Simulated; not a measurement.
**B3LYP/6-31G(d) (spherical functions) run of C6H6 (benzene)**

What is the electronic atomisation energy of C6H6 (benzene) at B3LYP/6-31G* (spherical functions)? 

The calculation is run with an electronic-structure code.

28 further runs of the same task are left out: 28 set aside as unsound or not needed.

**1. The system as given**

C6H6 has 12 atoms, charge 0, and is taken as a singlet. SMILES: `c1ccccc1`. The coordinates come from a PBE0-D4/def2-TZVP relaxation.

Bond lengths: C1–C2 1.387 Å, C2–C3 1.387 Å, C3–C4 1.387 Å, C4–C5 1.387 Å, C1–C6 1.387 Å, C5–C6 1.387 Å, C1–H7 1.084 Å, C2–H8 1.084 Å, C3–H9 1.084 Å, C4–H10 1.084 Å, C5–H11 1.084 Å, C6–H12 1.084 Å. Some angles: C1–C2–C3 120.0°, C2–C1–C6 120.0°, C2–C3–C4 120.0°, C3–C4–C5 120.0°, C4–C5–C6 120.0°, C1–C6–C5 120.0°, C1–C2–H8 120.0°, C3–C2–H8 120.0°, C2–C1–H7 120.0°, C6–C1–H7 120.0°.

**2. A single-point energy at B3LYP/6-31G(d) (spherical functions)**

input.yaml reads:

```yaml
basis:
  gaussian: {orbitals: 6-31G_st_-spherical.json}
crystal:
  periodic: [false, false, false]
  atoms:
    - {symbol: C, position_ang: [-0.870060, -0.988190, 0.437590]}
    - {symbol: C, position_ang: [0.374170, -0.845270, 1.034690]}
    - {symbol: C, position_ang: [1.244250, 0.142930, 0.597090]}
    - {symbol: C, position_ang: [0.870080, 0.988190, -0.437610]}
    - {symbol: C, position_ang: [-0.374150, 0.845260, -1.034720]}
    - {symbol: C, position_ang: [-1.244230, -0.142930, -0.597110]}
    - {symbol: H, position_ang: [-1.549930, -1.760350, 0.779580]}
    - {symbol: H, position_ang: [0.666480, -1.505780, 1.843210]}
    - {symbol: H, position_ang: [2.216480, 0.254660, 1.063680]}
    - {symbol: H, position_ang: [1.549930, 1.760370, -0.779580]}
    - {symbol: H, position_ang: [-0.666490, 1.505790, -1.843200]}
    - {symbol: H, position_ang: [-2.216500, -0.254670, -1.063620]}
magnetization: {spin_polarized: false, initial_magnetization: 0}
hamiltonian: {xc: {name: B3LYP}}
accuracy: high
output: {orbitals: {seedname: orbitals}}
```

The basis set 6-31G* is read from a file made from the Basis Set Exchange's data (not shown).

Run with:

```
$ dft run input.yaml --threads 1 --pin off --max-ram 3480MiB --events-out events.jsonl --progress --plain --runs-dir runs
```

Log:

```text
Warning: RAYON_NUM_THREADS=1 ignored (pool sized by the plan → 1); use --threads N
Functional definition: B3LYP
  name "B3LYP"
  parameter a0 = 0.2
  parameter ax = 0.72
  parameter ac = 0.81
  exchange = (1 - a0 - ax)*slater_x + ax*b88_x + a0*exact_x
  correlation = (1 - ac)*vwn_rpa_c + ac*lyp_c
2396 factors; integrals over basis functions are off by at most 3.0e-9 eV
mean field evaluation 1: about -6312.9155 eV, gradient 4.9e1 eV
mean field evaluation 2: about -6312.1241 eV, gradient 5.4e1 eV
mean field evaluation 4: about -6319.4022 eV, gradient 3.8e-1 eV
mean field evaluation 8: about -6319.6615 eV, gradient 8.7e-3 eV
mean field evaluation 16: about -6319.6615 eV, gradient 4.2e-7 eV
mean field -6319.66153667 eV, -232.2432778521 hartree, gradient 1.9e-8 eV, S^2 0.000000; 0 other end points of the search recorded, 0 dependent functions left out
reference -6319.66157358 eV, -232.2432792086 hartree; 21, 21 occupied and 75, 75 virtual orbitals, 2396 factors
Total energy: -6319.66157358 eV, -232.2432792086 hartree
```

Wall time 5.4 s (1 thread of Intel Xeon 6975P-C (Granite Rapids), shared host); peak memory 0.38 GiB.

**3. The C atom, same level**

molecule.yaml reads:

```yaml
crystal:
  periodic: [false, false, false]
  atoms:
    - {symbol: C, position_ang: [0.000000, 0.000000, 0.000000]}
basis:
  gaussian:
    orbitals: 6-31G_st_-spherical.json
hamiltonian:
  xc: {name: B3LYP}
accuracy: high
magnetization:
  spin_polarized: true
  initial_magnetization: 2
```

The basis set 6-31G* is read from a file made from the Basis Set Exchange's data (not shown).

Run the same way, it converges to -37.84469 Eh (log not shown).

**4. The H atom, same level**

in.yaml reads:

```yaml
crystal:
  periodic: [false, false, false]
  atoms:
    - symbol: H
      position_ang: [0.000000, 0.000000, 0.000000]
basis:
  gaussian: {orbitals: "6-31G*"}
magnetization: {spin_polarized: true, initial_magnetization: 1}
hamiltonian: {xc: {name: B3LYP}}
accuracy: high
```

Run the same way, it converges to -0.50027 Eh (log not shown).

**5. Summary of results**

Level: B3LYP/6-31G* (spherical functions).

| quantity | value |
| --- | --- |
| molecule: total energy | -232.24328 Eh |
| molecule: HOMO energy | -6.73 eV |
| molecule: LUMO energy | 0.16 eV |
| molecule: HOMO–LUMO gap | 6.89 eV |
| C atom: total energy | -37.84469 Eh |
| C atom: ⟨S²⟩ | 2.002 |
| H atom: total energy | -0.50027 Eh |
| H atom: ⟨S²⟩ | 0.750 |
| electronic atomisation energy | 59.143 eV |

Taking the molecule apart into free atoms costs 59.14 eV (5706 kJ/mol), before zero-point energy and without spin-orbit coupling.
